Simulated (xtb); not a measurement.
**CH5AlBNO (SMILES N[BH][Al]1[CH2][O]1): GFN2-xTB (GBSA thf, surface grid tight)**

Aim: a geometry optimisation of CH5AlBNO. 

The calculation is run with xtb 6.7.1 later snapshot.

1 further run of the same task is left out (set aside as unsound or not needed).

## (1) The system as given

CH5AlBNO has 10 atoms, charge 0, and is taken as a singlet. As SMILES, `N[BH][Al]1[CH2][O]1`. The shape was relaxed beforehand at GFN2-xTB. This is one conformer, not always the lowest. The run starts from this shape.

Bond lengths: N1–B2 1.381 Å, B2–Al3 2.063 Å, Al3–C4 1.910 Å, Al3–O5 1.674 Å, N1–H6 1.010 Å, N1–H7 1.010 Å, B2–H8 1.179 Å, C4–H9 1.091 Å, C4–H10 1.091 Å. Some angles: N1–B2–Al3 114.3°, B2–Al3–C4 167.0°, B2–Al3–O5 141.7°, C4–Al3–O5 51.4°, N1–B2–H8 117.4°, Al3–B2–H8 128.3°, B2–N1–H6 124.7°, B2–N1–H7 123.3°, Al3–C4–H9 125.2°, Al3–C4–H10 125.2°. A long bond or contact: C4–O5 1.568 Å.

## (2) A geometry optimisation at GFN2-xTB (GBSA thf, surface grid tight)

xcontrol

```
$chrg 0
$spin 0
$gbsa
   gbsagrid=tight
$end
```

struc.tmol

```
$coord
     -2.898518621735     -3.266712859857      0.145811267776  n
     -0.760690354207     -2.533971555033      1.450761643136  b
      0.876095928638      0.749446483765      0.130013157374  al
      2.928829828774      3.654163407189     -0.488909942963  c
      0.529482362859      2.977225714825     -2.089375689692  o
     -3.930913798140     -4.822788939919      0.539497911319  h
     -3.610756398106     -2.289535480813     -1.329913657467  h
     -0.100986964100     -3.823199409037      3.143823969972  h
      2.606234682039      5.529792174925      0.304000241669  h
      4.517881629710      3.729015458985     -1.800417667976  h
$end
```

On the command line:

```
$ xtb struc.tmol -I xcontrol --opt --gbsa thf > xtb.out
```

Output:

```text
* xtb version 6.7.1
[...]
      * Solvation model:               GBSA
        Solvent                        thf
[...]
        Solvent mass                       7.2106E+01 g/mol
[...]
          :  # basis functions                  31          :
[...]
          :  # electrons                        26          :
[...]
          :  Hamiltonian                  GFN2-xTB          :
[...]
          :  net charge                          0          :
          :  unpaired electrons                  0          :
[...]
   *** convergence criteria satisfied after 14 iterations ***
[...]
   *** GEOMETRY OPTIMIZATION CONVERGED AFTER 9 ITERATIONS ***
[...]
   *** convergence criteria satisfied after 3 iterations ***
[...]
         ::                     SUMMARY                     ::
         :::::::::::::::::::::::::::::::::::::::::::::::::::::
         :: total energy             -13.964536786973 Eh    ::
         :: w/o Gsasa/hb/shift       -13.955128514223 Eh    ::
         :: gradient norm              0.000269348866 Eh/a0 ::
         :: HOMO-LUMO gap              2.372430362518 eV    ::
         ::.................................................::
         :: SCC energy               -14.106634843667 Eh    ::
         :: -> isotropic ES            0.095208712932 Eh    ::
         :: -> anisotropic ES          0.001971769635 Eh    ::
         :: -> anisotropic XC         -0.000315990340 Eh    ::
         :: -> dispersion             -0.003977364297 Eh    ::
         :: -> Gsolv                  -0.020379234904 Eh    ::
         ::    -> Gelec               -0.010970962154 Eh    ::
         ::    -> Gsasa               -0.008753224523 Eh    ::
         ::    -> Ghb                 -0.004054413285 Eh    ::
         ::    -> Gshift               0.003399365057 Eh    ::
[...]
        13        2.0000           -0.3326805              -9.0527 (HOMO)
        14                         -0.2454953              -6.6803 (LUMO)
[...]
     #   Z          covCN         q      C6AA      α(0)
     1   7          2.573    -0.302    27.797     7.830
     2   5          2.673     0.187    18.720     7.275
     3  13          2.486     0.311    97.356    20.313
     4   6          3.498    -0.093    24.067     7.285
     5   8          1.542    -0.505    23.074     6.480
     6   1          0.860     0.223     0.997     1.564
     7   1          0.860     0.217     1.022     1.584
     8   1          0.936    -0.069     4.587     3.349
     9   1          0.924     0.015     2.804     2.619
    10   1          0.924     0.015     2.804     2.619
[...]
molecular dipole:
                 x           y           z       tot (Debye)
 q only:       -1.164      -2.356       0.960
   full:       -1.397      -2.342       0.737       7.181
molecular quadrupole (traceless):
[...]
          | TOTAL ENERGY              -13.964536786973 Eh   |
          | GRADIENT NORM               0.000269348866 Eh/α |
          | HOMO-LUMO GAP               2.372430362518 eV   |
           -------------------------------------------------
[...]
```

Standard error:

```text
normal termination of xtb
```

Wall time 0.071 s (1 thread of Arm Neoverse V1, shared host).

Steps, from the record of the run:

```csv
step,energy from the first frame kept (eV)
0,0.0000
1,-0.0061
2,-0.0086
3,-0.0097
4,-0.0102
5,-0.0106
6,-0.0108
7,-0.0111
8,-0.0112
```

After the run. Bond lengths: N1–B2 1.375 Å, B2–Al3 2.062 Å, Al3–C4 1.927 Å, Al3–O5 1.687 Å, N1–H6 1.010 Å, N1–H7 1.010 Å, B2–H8 1.180 Å, C4–H9 1.095 Å, C4–H10 1.095 Å. Some angles: N1–B2–Al3 117.1°, B2–Al3–C4 163.8°, B2–Al3–O5 145.3°, C4–Al3–O5 50.8°, N1–B2–H8 118.6°, Al3–B2–H8 124.3°, B2–N1–H6 123.9°, B2–N1–H7 123.8°, Al3–C4–H9 125.6°, Al3–C4–H10 125.6°. A long bond or contact: C4–O5 1.565 Å.

## (3) Summary of results

At GFN2-xTB (GBSA thf, surface grid tight):

```
                      quantity          value
       total energy at the end   -13.96454 Eh
                 dipole moment         7.18 D
                   HOMO energy       -9.05 eV
                   LUMO energy       -6.68 eV
                 HOMO–LUMO gap        2.37 eV
             dispersion energy  -10.44 kJ/mol
    solvent term in the energy   -53.5 kJ/mol
mean polarisability (D4 model)     60.9 bohr³
```

**Reading.** At the final geometry: Bond lengths: N1–B2 1.375 Å, B2–Al3 2.062 Å, Al3–C4 1.927 Å, Al3–O5 1.687 Å, N1–H6 1.010 Å, N1–H7 1.010 Å, B2–H8 1.180 Å, C4–H9 1.095 Å, C4–H10 1.095 Å. Some angles: N1–B2–Al3 117.1°, B2–Al3–C4 163.8°, B2–Al3–O5 145.3°, C4–Al3–O5 50.8°, N1–B2–H8 118.6°, Al3–B2–H8 124.3°, B2–N1–H6 123.9°, B2–N1–H7 123.8°, Al3–C4–H9 125.6°, Al3–C4–H10 125.6°. A long bond or contact: C4–O5 1.565 Å. The optimisation took 9 steps and changed the energy by -0.011 eV. Mulliken charges run from -0.50 on O5 to +0.31 on Al3.
